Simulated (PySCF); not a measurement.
# C3H9NSi: NMR shifts at several levels of theory, part 2 of 2

PySCF 2.14.0. Atoms count from 0. The steps go on from the part before.

## Step 8: NMR shieldings: PBE0/cc-pVTZ

Job settings and geometry (Å):

```
{"job": {"kind": "nmr", "xc": "PBE0", "basis": "cc-pVTZ", "pop": true}, "charge": 0, "multiplicity": 1}
Si     1.969199     0.789138     0.077345
N      0.818273    -0.400923     0.601805
C     -0.555715    -0.100511     0.840602
C     -1.602730    -1.053252     0.342600
C     -1.417247     0.273651    -0.331431
H      3.286228     0.091647    -0.022631
H      1.574208     1.334759    -1.256700
H      2.125736     1.964015     1.000320
H      1.169037    -1.172250     1.160441
H     -0.796771     0.416667     1.782374
H     -2.493545    -1.216659     0.954693
H     -1.239162    -1.935601    -0.190123
H     -0.940440     0.272807    -1.314824
H     -2.174129     1.049080    -0.189751
```

Method: GIAO PBE0/cc-pVTZ NMR shielding, non-relativistic, gas phase.

Log:

```text
coarse grid: 11528 points
cycle   1  E = -463.6542180955  dE =  4.446e-01  |g| = 4.131e-01  |ddm| = 7.046e+00
cycle   2  E = -463.6287296991  dE =  2.549e-02  |g| = 5.386e-01  |ddm| = 1.482e+00
cycle   3  E = -463.6944112361  dE = -6.568e-02  |g| = 5.528e-02  |ddm| = 8.456e-01
cycle   4  E = -463.6948430314  dE = -4.318e-04  |g| = 3.282e-02  |ddm| = 1.134e-01
cycle   5  E = -463.6950879282  dE = -2.449e-04  |g| = 4.224e-03  |ddm| = 4.958e-02
cycle   6  E = -463.6950916449  dE = -3.717e-06  |g| = 6.652e-04  |ddm| = 7.089e-03
final grid: 104896 points
cycle   7  E = -463.6941782932  dE = -5.975e-05  |g| = 7.669e-03  |ddm| = 1.022e-01
cycle   8  E = -463.6941690569  dE =  9.236e-06  |g| = 9.888e-03  |ddm| = 2.819e-02
cycle   9  E = -463.6941921527  dE = -2.310e-05  |g| = 7.769e-04  |ddm| = 1.538e-02
cycle  10  E = -463.6941922583  dE = -1.055e-07  |g| = 3.697e-04  |ddm| = 1.566e-03
cycle  11  E = -463.6941922881  dE = -2.983e-08  |g| = 4.695e-05  |ddm| = 5.183e-04
cycle  12  E = -463.6941922886  dE = -4.737e-10  |g| = 1.144e-05  |ddm| = 7.307e-05
converged SCF energy = -463.6941922886

GIAO shielding tensors (ppm)
atom      isotropic    diamagn.    paramagn.     s11        s22        s33       span
  0 Si     410.911     886.234    -475.323    361.553    391.581    479.597    118.044
  1 N      235.656     305.129     -69.473    207.185    218.263    281.520     74.335
  2 C      160.903     242.763     -81.860    132.516    135.494    214.697     82.182
  3 C      175.763     247.565     -71.803    143.571    173.873    209.846     66.275
  4 C      178.434     247.681     -69.247    146.695    175.737    212.871     66.175
  5 H       26.842      28.768      -1.927     23.628     24.814     32.083      8.455
  6 H       26.708      30.432      -3.724     22.869     26.040     31.214      8.345
  7 H       26.527      28.995      -2.468     23.086     24.380     32.116      9.030
  8 H       30.721      30.377       0.345     21.089     29.536     41.540     20.451
  9 H       29.057      30.232      -1.175     21.688     27.749     37.733     16.045
 10 H       30.831      29.811       1.020     25.294     26.450     40.748     15.455
 11 H       31.072      30.101       0.971     25.726     28.583     38.907     13.181
 12 H       30.795      31.311      -0.516     26.265     27.714     38.407     12.142
 13 H       30.900      30.780       0.120     25.515     26.350     40.835     15.320
```

Run time: 62 s. Hardware: 1 thread of Arm Neoverse V1, shared host; peak memory 1.1 GiB.

Key values: δ C2 26.4, C3 10.2, Si0 -50.9, N1 31.1, H5 4.60, H9 2.23 ppm (means over like atoms).

## Step 9: Shielding tensors: PBE0/aug-cc-pVDZ

The job, as its differences from that of step 8:

```diff
@@ -1,2 +1,2 @@
-{"job": {"kind": "nmr", "xc": "PBE0", "basis": "cc-pVTZ", "pop": true}, "charge": 0, "multiplicity": 1}
+{"job": {"kind": "nmr", "xc": "PBE0", "basis": "aug-cc-pVDZ", "pop": true}, "charge": 0, "multiplicity": 1}
 Si     1.969199     0.789138     0.077345
```

With the program's defaults for keys left out, this is: GIAO PBE0/aug-cc-pVDZ NMR shielding, non-relativistic, gas phase.

Log:

```text
coarse grid: 11528 points
cycle   1  E = -463.5862017901  dE =  4.867e-01  |g| = 3.912e-01  |ddm| = 9.238e+00
cycle   2  E = -463.5600898929  dE =  2.611e-02  |g| = 5.184e-01  |ddm| = 2.170e+00
cycle   3  E = -463.6243605618  dE = -6.427e-02  |g| = 5.338e-02  |ddm| = 1.035e+00
cycle   4  E = -463.6248498978  dE = -4.893e-04  |g| = 2.934e-02  |ddm| = 1.532e-01
cycle   5  E = -463.6250591728  dE = -2.093e-04  |g| = 2.933e-03  |ddm| = 6.677e-02
cycle   6  E = -463.6250613012  dE = -2.128e-06  |g| = 5.793e-04  |ddm| = 9.616e-03
final grid: 104896 points
cycle   7  E = -463.6372024670  dE = -2.469e-05  |g| = 7.629e-03  |ddm| = 2.163e-01
cycle   8  E = -463.6371914907  dE =  1.098e-05  |g| = 1.018e-02  |ddm| = 4.821e-02
cycle   9  E = -463.6372176056  dE = -2.611e-05  |g| = 8.045e-04  |ddm| = 2.214e-02
cycle  10  E = -463.6372177479  dE = -1.423e-07  |g| = 2.269e-04  |ddm| = 1.888e-03
cycle  11  E = -463.6372177597  dE = -1.177e-08  |g| = 3.429e-05  |ddm| = 6.060e-04
cycle  12  E = -463.6372177600  dE = -3.099e-10  |g| = 1.042e-05  |ddm| = 1.879e-04
converged SCF energy = -463.6372177600

GIAO shielding tensors (ppm)
atom      isotropic    diamagn.    paramagn.     s11        s22        s33       span
  0 Si     468.820     891.753    -422.933    424.942    449.099    532.419    107.477
  1 N      241.943     286.018     -44.075    217.585    224.820    283.425     65.840
  2 C      169.314     211.697     -42.383    140.834    145.518    221.590     80.756
  3 C      183.738     212.971     -29.233    152.880    182.810    215.524     62.643
  4 C      186.560     209.104     -22.544    155.783    185.446    218.452     62.669
  5 H       26.841      27.720      -0.879     23.464     24.850     32.209      8.745
  6 H       26.721      28.833      -2.112     22.710     26.140     31.313      8.604
  7 H       26.495      27.404      -0.909     22.895     24.317     32.273      9.378
  8 H       30.889      35.607      -4.718     21.279     29.727     41.661     20.381
  9 H       29.098      28.937       0.161     21.744     27.815     37.736     15.991
 10 H       30.894      34.181      -3.287     25.372     26.595     40.714     15.342
 11 H       31.128      29.910       1.219     25.849     28.732     38.803     12.953
 12 H       30.882      28.729       2.153     26.339     27.925     38.381     12.042
 13 H       30.995      33.267      -2.273     25.678     26.501     40.805     15.126
```

It took 28 s on 1 thread of Arm Neoverse V1, shared host; peak memory 0.87 GiB.

In short: δ C2 25.8, C3 10.0, Si0 -52.1, N1 27.9, H5 4.71, H9 2.30 ppm (means over like atoms).

## Step 10: Shielding tensors: PBE0/IGLO-III

The job, as its differences from that of step 9:

```diff
@@ -1,2 +1,2 @@
-{"job": {"kind": "nmr", "xc": "PBE0", "basis": "aug-cc-pVDZ", "pop": true}, "charge": 0, "multiplicity": 1}
+{"job": {"kind": "nmr", "xc": "PBE0", "basis": "IGLO-III", "pop": true}, "charge": 0, "multiplicity": 1}
 Si     1.969199     0.789138     0.077345
```

Method: GIAO PBE0/IGLO-III NMR shielding, non-relativistic, gas phase.

Log:

```text
coarse grid: 11528 points
cycle   1  E = -463.6586687869  dE =  4.274e-01  |g| = 4.259e-01  |ddm| = 2.402e+00
cycle   2  E = -463.6328093970  dE =  2.586e-02  |g| = 5.415e-01  |ddm| = 7.594e-01
cycle   3  E = -463.6984078441  dE = -6.560e-02  |g| = 6.469e-02  |ddm| = 5.063e-01
cycle   4  E = -463.6989979193  dE = -5.901e-04  |g| = 3.522e-02  |ddm| = 6.609e-02
cycle   5  E = -463.6992766592  dE = -2.787e-04  |g| = 5.534e-03  |ddm| = 2.606e-02
cycle   6  E = -463.6992825833  dE = -5.924e-06  |g| = 6.473e-04  |ddm| = 3.812e-03
final grid: 104896 points
cycle   7  E = -463.7011936673  dE = -7.743e-05  |g| = 7.684e-03  |ddm| = 6.411e-02
cycle   8  E = -463.7011840962  dE =  9.571e-06  |g| = 9.910e-03  |ddm| = 1.272e-02
cycle   9  E = -463.7012071171  dE = -2.302e-05  |g| = 8.604e-04  |ddm| = 7.325e-03
cycle  10  E = -463.7012072283  dE = -1.112e-07  |g| = 4.641e-04  |ddm| = 8.936e-04
cycle  11  E = -463.7012072754  dE = -4.714e-08  |g| = 5.442e-05  |ddm| = 3.156e-04
cycle  12  E = -463.7012072760  dE = -5.587e-10  |g| = 1.040e-05  |ddm| = 5.002e-05
converged SCF energy = -463.7012072760

GIAO shielding tensors (ppm)
atom      isotropic    diamagn.    paramagn.     s11        s22        s33       span
  0 Si     406.806     890.692    -483.886    359.082    390.356    470.980    111.898
  1 N      229.022     313.282     -84.261    203.089    212.847    271.128     68.039
  2 C      157.312     240.780     -83.468    127.677    130.765    213.493     85.816
  3 C      172.290     253.698     -81.408    138.416    170.552    207.903     69.487
  4 C      175.106     249.036     -73.929    141.820    172.422    211.077     69.256
  5 H       26.801      28.616      -1.815     23.647     24.812     31.943      8.297
  6 H       26.684      29.900      -3.216     22.893     26.045     31.113      8.220
  7 H       26.498      28.669      -2.171     23.155     24.352     31.986      8.831
  8 H       30.743      30.352       0.391     21.261     29.647     41.321     20.060
  9 H       29.096      30.421      -1.325     21.741     27.756     37.793     16.052
 10 H       30.931      31.119      -0.189     25.387     26.572     40.832     15.445
 11 H       31.150      31.299      -0.149     25.784     28.645     39.020     13.236
 12 H       30.872      31.602      -0.731     26.327     27.737     38.551     12.223
 13 H       30.989      31.032      -0.043     25.605     26.481     40.881     15.276
```

It took 43 s on 1 thread of Arm Neoverse V1, shared host; peak memory 1.1 GiB.

Key values: δ C2 26.5, C3 10.1, Si0 -61.5, N1 31.5, H5 4.71, H9 2.28 ppm (means over like atoms).

## Step 11: Nuclear shieldings: PBE0/pcSseg-0

The job, as its differences from that of step 10:

```diff
@@ -1,2 +1,2 @@
-{"job": {"kind": "nmr", "xc": "PBE0", "basis": "IGLO-III", "pop": true}, "charge": 0, "multiplicity": 1}
+{"job": {"kind": "nmr", "xc": "PBE0", "basis": "pcSseg-0", "pop": true}, "charge": 0, "multiplicity": 1}
 Si     1.969199     0.789138     0.077345
```

With the program's defaults for keys left out, this is: GIAO PBE0/pcSseg-0 NMR shielding, non-relativistic, gas phase.

Log:

```text
coarse grid: 11528 points
cycle   1  E = -462.8146638038  dE =  4.336e-01  |g| = 3.238e-01  |ddm| = 3.656e+00
cycle   2  E = -462.8054613811  dE =  9.202e-03  |g| = 3.962e-01  |ddm| = 8.200e-01
cycle   3  E = -462.8402199076  dE = -3.476e-02  |g| = 4.126e-02  |ddm| = 4.884e-01
cycle   4  E = -462.8405239329  dE = -3.040e-04  |g| = 2.011e-02  |ddm| = 8.358e-02
cycle   5  E = -462.8406224083  dE = -9.848e-05  |g| = 2.997e-03  |ddm| = 2.860e-02
cycle   6  E = -462.8406245664  dE = -2.158e-06  |g| = 7.271e-04  |ddm| = 4.328e-03
final grid: 104896 points
cycle   7  E = -462.8594982547  dE = -1.542e-05  |g| = 4.019e-03  |ddm| = 2.328e-02
cycle   8  E = -462.8594972244  dE =  1.030e-06  |g| = 4.593e-03  |ddm| = 9.632e-03
cycle   9  E = -462.8595022479  dE = -5.023e-06  |g| = 3.992e-04  |ddm| = 5.341e-03
cycle  10  E = -462.8595022805  dE = -3.260e-08  |g| = 1.217e-04  |ddm| = 6.165e-04
cycle  11  E = -462.8595022837  dE = -3.240e-09  |g| = 1.890e-05  |ddm| = 1.639e-04
cycle  12  E = -462.8595022838  dE = -8.743e-11  |g| = 7.422e-06  |ddm| = 3.744e-05
converged SCF energy = -462.8595022838

GIAO shielding tensors (ppm)
atom      isotropic    diamagn.    paramagn.     s11        s22        s33       span
  0 Si     436.268     878.160    -441.892    371.286    410.844    526.674    155.388
  1 N      262.542     323.566     -61.024    222.149    236.637    328.841    106.693
  2 C      165.194     244.376     -79.182    136.497    140.768    218.317     81.820
  3 C      177.296     256.250     -78.954    144.056    179.511    208.321     64.265
  4 C      181.717     249.273     -67.557    147.081    183.914    214.155     67.075
  5 H       28.208      28.683      -0.475     24.178     26.074     34.373     10.194
  6 H       27.993      28.589      -0.596     23.146     27.379     33.455     10.309
  7 H       27.869      28.297      -0.427     23.397     26.106     34.106     10.709
  8 H       33.935      32.592       1.343     22.918     31.602     47.284     24.366
  9 H       31.214      30.265       0.949     23.868     29.964     39.810     15.941
 10 H       31.999      32.312      -0.313     26.737     27.740     41.519     14.782
 11 H       32.033      30.357       1.677     26.817     29.931     39.352     12.535
 12 H       31.900      29.022       2.878     27.131     29.853     38.716     11.586
 13 H       32.194      31.189       1.005     27.101     27.748     41.731     14.630
```

Wall time 5.3 s (1 thread of Arm Neoverse V1, shared host); peak memory 0.43 GiB.

In short: δ C2 28.3, C3 14.0, Si0 -87.7, N1 3.5, H5 4.81, H9 1.62 ppm (means over like atoms).

## Step 12: Nuclear shieldings: PBE0/pcSseg-2

The job, as its differences from that of step 11:

```diff
@@ -1,2 +1,2 @@
-{"job": {"kind": "nmr", "xc": "PBE0", "basis": "pcSseg-0", "pop": true}, "charge": 0, "multiplicity": 1}
+{"job": {"kind": "nmr", "xc": "PBE0", "basis": "pcSseg-2", "pop": true}, "charge": 0, "multiplicity": 1}
 Si     1.969199     0.789138     0.077345
```

With the program's defaults for keys left out, this is: GIAO PBE0/pcSseg-2 NMR shielding, non-relativistic, gas phase.

Log:

```text
coarse grid: 11528 points
cycle   1  E = -463.6565920948  dE =  4.336e-01  |g| = 4.174e-01  |ddm| = 2.524e+00
cycle   2  E = -463.6298953509  dE =  2.670e-02  |g| = 5.424e-01  |ddm| = 7.390e-01
cycle   3  E = -463.6971330462  dE = -6.724e-02  |g| = 5.879e-02  |ddm| = 4.535e-01
cycle   4  E = -463.6976477972  dE = -5.148e-04  |g| = 3.176e-02  |ddm| = 6.402e-02
cycle   5  E = -463.6978783803  dE = -2.306e-04  |g| = 4.976e-03  |ddm| = 2.656e-02
cycle   6  E = -463.6978832986  dE = -4.918e-06  |g| = 6.337e-04  |ddm| = 4.295e-03
final grid: 104896 points
cycle   7  E = -463.7051003596  dE = -7.868e-05  |g| = 7.546e-03  |ddm| = 4.270e-02
cycle   8  E = -463.7050904839  dE =  9.876e-06  |g| = 9.954e-03  |ddm| = 1.309e-02
cycle   9  E = -463.7051142480  dE = -2.376e-05  |g| = 7.740e-04  |ddm| = 7.421e-03
cycle  10  E = -463.7051143394  dE = -9.140e-08  |g| = 4.173e-04  |ddm| = 8.534e-04
cycle  11  E = -463.7051143775  dE = -3.810e-08  |g| = 4.995e-05  |ddm| = 3.177e-04
cycle  12  E = -463.7051143780  dE = -4.609e-10  |g| = 1.090e-05  |ddm| = 5.966e-05
converged SCF energy = -463.7051143780

GIAO shielding tensors (ppm)
atom      isotropic    diamagn.    paramagn.     s11        s22        s33       span
  0 Si     400.489     877.662    -477.173    351.722    383.252    466.492    114.770
  1 N      230.017     317.666     -87.650    203.458    213.528    273.064     69.606
  2 C      156.972     245.031     -88.059    127.375    130.506    213.036     85.661
  3 C      172.021     250.291     -78.270    138.097    170.440    207.526     69.429
  4 C      174.983     248.191     -73.208    141.614    172.452    210.884     69.269
  5 H       26.784      28.599      -1.815     23.652     24.756     31.944      8.292
  6 H       26.660      29.596      -2.935     22.875     25.972     31.133      8.258
  7 H       26.508      28.451      -1.944     23.150     24.371     32.001      8.851
  8 H       30.553      32.507      -1.955     21.056     29.179     41.424     20.368
  9 H       28.980      30.114      -1.134     21.571     27.649     37.720     16.149
 10 H       30.760      29.213       1.547     25.175     26.333     40.772     15.597
 11 H       30.965      31.033      -0.068     25.558     28.467     38.869     13.311
 12 H       30.711      31.685      -0.974     26.103     27.560     38.470     12.366
 13 H       30.836      30.151       0.684     25.422     26.254     40.832     15.410
```

It took 53 s on 1 thread of Arm Neoverse V1, shared host; peak memory 1.2 GiB.

Key values: δ C2 27.2, C3 10.6, Si0 -59.2, N1 31.7, H5 4.59, H9 2.26 ppm (means over like atoms).

## Step 13: Side by side: NMR shifts

Shifts (ppm) of some atoms, chosen among heavy atoms and hydrogens apart, means over like atoms, with basis size and wall time:

```tsv
run	C2	C3	H9	H11	H8	Si0	N1	functions	time
PBE0/6-31G*	25.4	11.2	2.19	0.55	-0.05	-30.4	16.3	92	8.5 s
PBE0/6-311+G(2d,p)	25.7	9.8	2.29	0.35	0.46	-58.2	30.9	197	28 s
PBE0/def2-SVP	24.5	10.2	1.92	0.30	0.13	-62.6	24.8	119	12 s
PBE0/def2-TZVP	26.2	9.8	2.26	0.39	0.45	-60.1	33.3	215	29 s
PBE0/cc-pVDZ	26.9	11.5	2.13	0.36	0.19	-53.5	28.0	119	13 s
PBE0/cc-pVTZ	26.4	10.2	2.23	0.36	0.57	-50.9	31.1	280	62 s
PBE0/aug-cc-pVDZ	25.8	10.0	2.30	0.39	0.51	-52.1	27.9	200	28 s
PBE0/IGLO-III	26.5	10.1	2.28	0.36	0.63	-61.5	31.5	274	43 s
PBE0/pcSseg-0	28.3	14.0	1.62	0.87	-1.10	-87.7	3.5	67	5.3 s
PBE0/pcSseg-2	27.2	10.6	2.26	0.41	0.69	-59.2	31.7	313	53 s
```

## Step 14: Results

What follows sums up all 2 parts.

| quantity | value |
| --- | --- |
| point group | C1 |
| rotational constants (main isotopes) | 10.91, 2.13, 1.96 GHz |
| 13C shifts against TMS (PBE0/6-31G*, means over atoms taken as alike) | 25.4, 11.2 ppm |
| 1H shifts against TMS (PBE0/6-31G*, means over atoms taken as alike) | 4.79, 2.19, 0.55, 0.51, -0.05 ppm |
| 29Si shifts against TMS (PBE0/6-31G*) | -30.4 ppm |
| 15N shifts against NH3 (PBE0/6-31G*) | 16.3 ppm |
| range of the shift of Si0 | -87.7 to -30.4 ppm |

Single values in the summary come from the first run of each kind that ended normally (PBE0/6-31G*), which need not be the best level. Over 16 steps the energy fell by 0.249 eV; of the close pairs, Si0–H5 changed most, 1.429 to 1.494 Å. No frequency check was run at this level, so the end point may be a saddle. At PBE0/6-31G*: Shielding is most anisotropic at Si0 (span 97 ppm, paramagnetic term -433 ppm). Across the 10 runs the shift of Si0 moves most, between -87.7 (PBE0/pcSseg-0) and -30.4 ppm (PBE0/6-31G*). Most of that comes from the computed reference, not from the atom's own shielding.
